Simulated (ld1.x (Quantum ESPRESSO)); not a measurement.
# Se: generating and testing a PAW potential, part 2 of 2

Aim: build the potential from the settings below, then test how well it stands in for the atom: other configurations, scattering, ghost states and the plane-wave cutoff that it needs.

ld1.x (Quantum ESPRESSO) 7.5; PBE, scalar-relativistic. The steps go on from the part before.

### 3 Testing the new file in other configurations

The input, Se.test.in:

```
 &input
   title='Se', zed=34., rel=1, dft='PBE', iswitch=2,
   config='[Ar] 3d10 4s2 4p4'
 /
 &test
   file_pseudo='Se.UPF', nconf=8,
   configts(1)='3p6 3d10 4s2 4p4',
   configts(2)='3p6 3d10 4s2 4p3',
   configts(3)='3p6 3d10 4s2 4p2',
   configts(4)='3p6 3d10 4s2 4p1',
   configts(5)='3p6 3d9 4s2 4p4',
   configts(6)='3p6 3d10 4s2 4p0',
   configts(7)='3p6 3d10 4s0 4p6',
   configts(8)='3p6 3d10 4s2 4p3.5'
 /
```

Launch:

```console
$ ld1.x < Se.test.in > Se.test.out
```

Se.test.out, the pseudopotential blocks:

```text
     ---------------------- Testing the pseudopotential ----------------------

     Se
     scalar relativistic calculation

     atomic number is 34.00   valence charge is 22.00
     dft =SLA  PW   PBX  PBC   lsd =0 sic =0 latt =0  beta=0.20 tr2=1.0E-14
     mesh =1211 r(mesh) =  99.34906 xmin = -7.00 dx = 0.01250

     n l     nl             e AE (Ry)        e PS (Ry)    De AE-PS (Ry)
     2 1     3P   1( 6.00)      -11.24384      -11.24362       -0.00022
     3 2     3D   1(10.00)       -3.90463       -3.90442       -0.00021
     1 0     4S   1( 2.00)       -1.27058       -1.27058       -0.00000
     3 1     4P   1( 4.00)       -0.47858       -0.47854       -0.00004

     eps = 4.0E-15  iter = 13

     Etot =   -4859.930912 Ry,   -2429.965456 Ha,  -66122.728588 eV
     Etotps =  -716.849339 Ry,    -358.424669 Ha,   -9753.232118 eV

     Ekin =     708.034724 Ry,     354.017362 Ha,    9633.303179 eV
     Encl =   -1752.908354 Ry,    -876.454177 Ha,  -23849.533131 eV
     Ehrt =     503.631732 Ry,     251.815866 Ha,    6852.258793 eV
     Ecxc =    -175.607441 Ry,     -87.803721 Ha,   -2389.260958 eV
     (Ecc =      -5.824429 Ry,      -2.912215 Ha,     -79.245396 eV)

     ---------------------- End of pseudopotential test ----------------------

     ---------------------- Testing the pseudopotential ----------------------

     Se
     scalar relativistic calculation

     atomic number is 34.00   valence charge is 22.00
     dft =SLA  PW   PBX  PBC   lsd =0 sic =0 latt =0  beta=0.20 tr2=1.0E-14
     mesh =1211 r(mesh) =  99.34906 xmin = -7.00 dx = 0.01250

     n l     nl             e AE (Ry)        e PS (Ry)    De AE-PS (Ry)
     2 1     3P   1( 6.00)      -12.01567      -12.01541       -0.00026
     3 2     3D   1(10.00)       -4.67522       -4.67495       -0.00026
     1 0     4S   1( 2.00)       -1.97407       -1.97413        0.00006
     3 1     4P   1( 3.00)       -1.13236       -1.13228       -0.00008

     eps = 6.1E-15  iter = 11

     Etot =   -4859.133820 Ry,   -2429.566910 Ha,  -66111.883602 eV
     Etotps =  -716.052184 Ry,    -358.026092 Ha,   -9742.386274 eV
     dEtot_ae =       0.797092 Ry
     dEtot_ps =       0.797155 Ry,   Delta E=      -0.000063 Ry

     Ekin =     707.280919 Ry,     353.640460 Ha,    9623.047137 eV
     Encl =   -1735.740745 Ry,    -867.870372 Ha,  -23615.955915 eV
     Ehrt =     487.427295 Ry,     243.713647 Ha,    6631.786190 eV
     Ecxc =    -175.019653 Ry,     -87.509826 Ha,   -2381.263687 eV
     (Ecc =      -5.824429 Ry,      -2.912215 Ha,     -79.245396 eV)

     ---------------------- End of pseudopotential test ----------------------

     ---------------------- Testing the pseudopotential ----------------------

     Se
     scalar relativistic calculation

     atomic number is 34.00   valence charge is 22.00
     dft =SLA  PW   PBX  PBC   lsd =0 sic =0 latt =0  beta=0.20 tr2=1.0E-14
     mesh =1211 r(mesh) =  99.34906 xmin = -7.00 dx = 0.01250

     n l     nl             e AE (Ry)        e PS (Ry)    De AE-PS (Ry)
     2 1     3P   1( 6.00)      -12.91542      -12.91518       -0.00023
     3 2     3D   1(10.00)       -5.57233       -5.57206       -0.00027
     1 0     4S   1( 2.00)       -2.76610       -2.76627        0.00018
     3 1     4P   1( 2.00)       -1.87154       -1.87143       -0.00011

     eps = 2.3E-15  iter = 16

     Etot =   -4857.638255 Ry,   -2428.819128 Ha,  -66091.535400 eV
     Etotps =  -714.556470 Ry,    -357.278235 Ha,   -9722.036053 eV
     dEtot_ae =       2.292657 Ry
     dEtot_ps =       2.292868 Ry,   Delta E=      -0.000211 Ry

     Ekin =     705.789476 Ry,     352.894738 Ha,    9602.755023 eV
     Encl =   -1715.431506 Ry,    -857.715753 Ha,  -23339.634643 eV
     Ehrt =     469.420204 Ry,     234.710102 Ha,    6386.787246 eV
     Ecxc =    -174.334645 Ry,     -87.167322 Ha,   -2371.943679 eV
     (Ecc =      -5.824429 Ry,      -2.912215 Ha,     -79.245396 eV)

     ---------------------- End of pseudopotential test ----------------------

     ---------------------- Testing the pseudopotential ----------------------

     Se
     scalar relativistic calculation

     atomic number is 34.00   valence charge is 22.00
     dft =SLA  PW   PBX  PBC   lsd =0 sic =0 latt =0  beta=0.20 tr2=1.0E-14
     mesh =1211 r(mesh) =  99.34906 xmin = -7.00 dx = 0.01250

     n l     nl             e AE (Ry)        e PS (Ry)    De AE-PS (Ry)
     2 1     3P   1( 6.00)      -13.92114      -13.92108       -0.00006
     3 2     3D   1(10.00)       -6.57383       -6.57369       -0.00014
     1 0     4S   1( 2.00)       -3.62504       -3.62542        0.00038
     3 1     4P   1( 1.00)       -2.67637       -2.67626       -0.00011

     eps = 8.8E-15  iter = 14

     Etot =   -4855.369484 Ry,   -2427.684742 Ha,  -66060.667194 eV
     Etotps =  -712.287456 Ry,    -356.143728 Ha,   -9691.164537 eV
     dEtot_ae =       4.561428 Ry
     dEtot_ps =       4.561883 Ry,   Delta E=      -0.000455 Ry

     Ekin =     703.470541 Ry,     351.735271 Ha,    9571.204308 eV
     Encl =   -1692.388881 Ry,    -846.194441 Ha,  -23026.123766 eV
     Ehrt =     450.218193 Ry,     225.109096 Ha,    6125.530571 eV
     Ecxc =    -173.587309 Ry,     -86.793654 Ha,   -2361.775651 eV
     (Ecc =      -5.824429 Ry,      -2.912215 Ha,     -79.245396 eV)

     ---------------------- End of pseudopotential test ----------------------

     ---------------------- Testing the pseudopotential ----------------------

     Se
     scalar relativistic calculation

     atomic number is 34.00   valence charge is 22.00
     dft =SLA  PW   PBX  PBC   lsd =0 sic =0 latt =0  beta=0.20 tr2=1.0E-14
     mesh =1211 r(mesh) =  99.34906 xmin = -7.00 dx = 0.01250

     n l     nl             e AE (Ry)        e PS (Ry)    De AE-PS (Ry)
     2 1     3P   1( 6.00)      -12.92539      -12.94744        0.02205  !
     3 2     3D   1( 9.00)       -5.56130       -5.58604        0.02474  !
     1 0     4S   1( 2.00)       -2.17655       -2.17325       -0.00330
     3 1     4P   1( 4.00)       -1.26842       -1.26870        0.00028

     eps = 5.5E-16  iter = 19

     Etot =   -4855.220307 Ry,   -2427.610154 Ha,  -66058.637544 eV
     Etotps =  -712.125453 Ry,    -356.062727 Ha,   -9688.960385 eV
     dEtot_ae =       4.710605 Ry
     dEtot_ps =       4.723885 Ry,   Delta E=      -0.013280 Ry

     Ekin =     701.363251 Ry,     350.681625 Ha,    9542.533160 eV
     Encl =   -1711.787706 Ry,    -855.893853 Ha,  -23290.058216 eV
     Ehrt =     471.966471 Ry,     235.983235 Ha,    6421.430968 eV
     Ecxc =    -173.667470 Ry,     -86.833735 Ha,   -2362.866297 eV
     (Ecc =      -5.824429 Ry,      -2.912215 Ha,     -79.245396 eV)

     ---------------------- End of pseudopotential test ----------------------

     ---------------------- Testing the pseudopotential ----------------------

     Se
     scalar relativistic calculation

     atomic number is 34.00   valence charge is 22.00
     dft =SLA  PW   PBX  PBC   lsd =0 sic =0 latt =0  beta=0.20 tr2=1.0E-14
     mesh =1211 r(mesh) =  99.34906 xmin = -7.00 dx = 0.01250

     n l     nl             e AE (Ry)        e PS (Ry)    De AE-PS (Ry)
     2 1     3P   1( 6.00)      -15.01937      -15.01946        0.00009
     3 2     3D   1(10.00)       -7.66598       -7.66597       -0.00001
     1 0     4S   1( 2.00)       -4.53649       -4.53701        0.00052
     3 1     4P   1( 0.00)       -3.53323       -3.53286       -0.00037

     eps = 2.0E-15  iter = 15

     Etot =   -4852.269044 Ry,   -2426.134522 Ha,  -66018.483566 eV
     Etotps =  -709.186696 Ry,    -354.593348 Ha,   -9648.976558 eV
     dEtot_ae =       7.661868 Ry
     dEtot_ps =       7.662642 Ry,   Delta E=      -0.000774 Ry

     Ekin =     700.266988 Ry,     350.133494 Ha,    9527.617745 eV
     Encl =   -1666.867600 Ry,    -833.433800 Ha,  -22678.889045 eV
     Ehrt =     430.221653 Ry,     215.110827 Ha,    5853.463786 eV
     Ecxc =    -172.807737 Ry,     -86.403869 Ha,   -2351.169044 eV
     (Ecc =      -5.824429 Ry,      -2.912215 Ha,     -79.245396 eV)

     ---------------------- End of pseudopotential test ----------------------

     ---------------------- Testing the pseudopotential ----------------------

     Se
     scalar relativistic calculation

     atomic number is 34.00   valence charge is 22.00
     dft =SLA  PW   PBX  PBC   lsd =0 sic =0 latt =0  beta=0.20 tr2=1.0E-14
     mesh =1211 r(mesh) =  99.34906 xmin = -7.00 dx = 0.01250

     n l     nl             e AE (Ry)        e PS (Ry)    De AE-PS (Ry)
     2 1     3P   1( 6.00)      -11.47791      -11.48342        0.00551  !
     3 2     3D   1(10.00)       -4.13339       -4.13966        0.00628  !
     1 0     4S   1( 0.00)       -1.38798       -1.38261       -0.00537  !
     3 1     4P   1( 6.00)       -0.56637       -0.56633       -0.00004

     eps = 1.1E-15  iter = 14

     Etot =   -4858.316587 Ry,   -2429.158293 Ha,  -66100.764575 eV
     Etotps =  -715.238219 Ry,    -357.619110 Ha,   -9731.311721 eV
     dEtot_ae =       1.614325 Ry
     dEtot_ps =       1.611119 Ry,   Delta E=       0.003206 Ry

     Ekin =     705.096459 Ry,     352.548229 Ha,    9593.326040 eV
     Encl =   -1744.195800 Ry,    -872.097900 Ha,  -23730.992796 eV
     Ehrt =     499.221927 Ry,     249.610963 Ha,    6792.260338 eV
     Ecxc =    -175.360805 Ry,     -87.680403 Ha,   -2385.905302 eV
     (Ecc =      -5.824429 Ry,      -2.912215 Ha,     -79.245396 eV)

     ---------------------- End of pseudopotential test ----------------------

     ---------------------- Testing the pseudopotential ----------------------

     Se
     scalar relativistic calculation

     atomic number is 34.00   valence charge is 22.00
     dft =SLA  PW   PBX  PBC   lsd =0 sic =0 latt =0  beta=0.20 tr2=1.0E-14
     mesh =1211 r(mesh) =  99.34906 xmin = -7.00 dx = 0.01250

     n l     nl             e AE (Ry)        e PS (Ry)    De AE-PS (Ry)
     2 1     3P   1( 6.00)      -11.61180      -11.61156       -0.00025
     3 2     3D   1(10.00)       -4.27213       -4.27189       -0.00024
     1 0     4S   1( 2.00)       -1.60936       -1.60938        0.00002
     3 1     4P   1( 3.50)       -0.79310       -0.79304       -0.00006

     eps = 6.9E-15  iter =  9

     Etot =   -4859.614169 Ry,   -2429.807084 Ha,  -66118.419074 eV
     Etotps =  -716.532562 Ry,    -358.266281 Ha,   -9748.922156 eV
     dEtot_ae =       0.316743 Ry
     dEtot_ps =       0.316776 Ry,   Delta E=      -0.000033 Ry

     Ekin =     707.743282 Ry,     353.871641 Ha,    9629.337907 eV
     Encl =   -1744.754865 Ry,    -872.377433 Ha,  -23738.599272 eV
     Ehrt =     495.807418 Ry,     247.903709 Ha,    6745.803584 eV
     Ecxc =    -175.328398 Ry,     -87.664199 Ha,   -2385.464375 eV
     (Ecc =      -5.824429 Ry,      -2.912215 Ha,     -79.245396 eV)

     ---------------------- End of pseudopotential test ----------------------
```

Excitation and ionisation energies from 3p6 3d10 4s2 4p4, with the error of the potential.

```csv
valence configuration,charge,ΔE all-electron (eV),error AE − PS (meV)
3p6 3d10 4s2 4p3,+1,10.845,-0.9
3p6 3d10 4s2 4p2,+2,31.193,-2.9
3p6 3d10 4s2 4p1,+3,62.061,-6.2
3p6 3d9 4s2 4p4,+1,64.091,-181
3p6 3d10 4s2 4p0,+4,104.245,-11
3p6 3d10 4s0 4p6,0,21.964,+44
3p6 3d10 4s2 4p3.5,+0.5,4.310,-0.4
```

### 4 Scattering by logarithmic derivatives

Taken from the files of the generation run. The phase is arctan(r·u′/u) with u = r·R, unwrapped, with energies in Ry. A pole is an energy at which the radial function vanishes at the test radius. The pseudo phase is shifted by a multiple of π to meet the all-electron one at the reference energy. Levels narrower than the energy grid can be missing from the poles. The last column is the largest difference on the grid between −1 and +1 Ry.

```tsv
channel	radius (bohr)	reference (Ry)	poles AE	poles PS	window around the reference with phases within 0.05 rad (Ry)	largest difference near zero (rad)
s	1.81	-1.27	2.15	-5.10, 2.15	above -5.1	0.000
p	1.81	-0.48	-11.22, 3.96	-11.22, 3.95	the whole range	0.000
d	1.81	-3.90	-3.81	-3.81	the whole range	0.000
```

Phases (rad) along the scan:

| E (Ry) | p AE | p PS | d AE | d PS |
| --- | --- | --- | --- | --- |
| -13.00 | 1.404 | 1.404 | 1.416 | 1.416 |
| -12.04 | 1.393 | 1.393 | 1.410 | 1.410 |
| -11.08 | -1.715 | -1.715 | 1.403 | 1.403 |
| -10.12 | -1.754 | -1.754 | 1.395 | 1.395 |
| -9.16 | -1.768 | -1.768 | 1.385 | 1.385 |
| -8.20 | -1.783 | -1.783 | 1.374 | 1.374 |
| -7.24 | -1.800 | -1.800 | 1.360 | 1.360 |
| -6.28 | -1.823 | -1.823 | 1.341 | 1.341 |
| -5.32 | -1.853 | -1.853 | 1.311 | 1.311 |
| -4.36 | -1.895 | -1.895 | 1.210 | 1.210 |
| -3.40 | -1.960 | -1.960 | -1.771 | -1.771 |
| -2.44 | -2.075 | -2.075 | -1.855 | -1.855 |
| -1.48 | -2.333 | -2.333 | -1.921 | -1.921 |
| -0.52 | -3.070 | -3.070 | -2.016 | -2.016 |
| 0.44 | -4.051 | -4.051 | -2.194 | -2.194 |
| 1.40 | -4.429 | -4.429 | -2.632 | -2.632 |
| 2.36 | -4.585 | -4.585 | -3.598 | -3.598 |
| 3.32 | -4.671 | -4.671 | -4.235 | -4.234 |
| 4.28 | -4.731 | -4.731 | -4.478 | -4.478 |

### 5 Cutoff and ghost test in a Bessel basis

A separate test, outside the generator: the pseudo-atom's Hamiltonian at the reference potential is diagonalised in spherical Bessel functions j_l(qr) that vanish at 20 bohr, with q² up to the cutoff.

All-electron valence levels (Ry): 4s -1.2706, 3p -11.2438, 4p -0.4786, 3d -3.9046. The lowest levels of each channel (Ry) by cutoff; the last column sums, over occupied levels, occupation times the distance from the level at 400 Ry. A positive value at high cutoff is not a bound level.

| cutoff (Ry) | s #1 | s #2 | p #1 | p #2 | d #1 | f #1 | Σ f·Δε (mRy) |
| --- | --- | --- | --- | --- | --- | --- | --- |
| 8 | -1.2654 | -0.0340 | -2.9349 | -0.0221 | 0.0640 | 0.1158 | 91376.6 |
| 25 | -1.2705 | -0.0346 | -8.9416 | -0.2347 | -0.5667 | 0.1158 | 48168.6 |
| 50 | -4.3625 | -1.2706 | -10.9457 | -0.3685 | -3.0526 | 0.1158 | 10749.5 |
| 100 | -5.0908 | -1.2706 | -11.2409 | -0.4453 | -3.8864 | 0.1158 | 333.3 |
| 180 | -5.0966 | -1.2706 | -11.2436 | -0.4781 | -3.9040 | 0.1158 | 10.2 |
| 200 | -5.0970 | -1.2706 | -11.2437 | -0.4782 | -3.9044 | 0.1158 | 5.4 |
| 300 | -5.0973 | -1.2706 | -11.2439 | -0.4786 | -3.9046 | 0.1158 | 0.7 |
| 400 | -5.0973 | -1.2706 | -11.2439 | -0.4786 | -3.9046 | 0.1158 | 0.0 |

The sum stays within 10 mRy from 200 Ry and within 1 mRy from 300 Ry. The sum leaves out empty levels, which can need more. Ghost test: ghost state, bound below the all-electron valence or empty levels of the same l: s at -69.4 eV.

### 6 What came out

This closing draws on all 2 parts.

| quantity | value |
| --- | --- |
| cutoffs for 10 and 1 mRy, occupied levels | 200 Ry and 300 Ry |
| bound ghosts | s at -69.35 eV |
| largest test error (AE − PS) | -181 meV, for 3p6 3d9 4s2 4p4 |
| largest phase difference near zero energy, channels read | 0.000 rad |
| lowest eigenvalue of the overlap (Bessel basis) | 0.163 (p) |

It has a bound ghost (s), a state that the atom doesn't have, and that rules the file out. By total energies transferability is fair for so large an energy: the largest error is 181 meV on 64.1 eV, for 3p6 3d9 4s2 4p4. That test lies far up in energy; among those under 40 eV, nearer to bonding, the largest error is 44 meV. By its cutoff, 200 Ry for the looser tolerance, it is very hard. Near zero energy the phases of the channels with partial waves agree within 0.001 rad. These are tests on the free atom; a crystal test is still owed.

Time and hardware: the run behind this took 2.8 s (wall time) on one thread (processor not recorded).
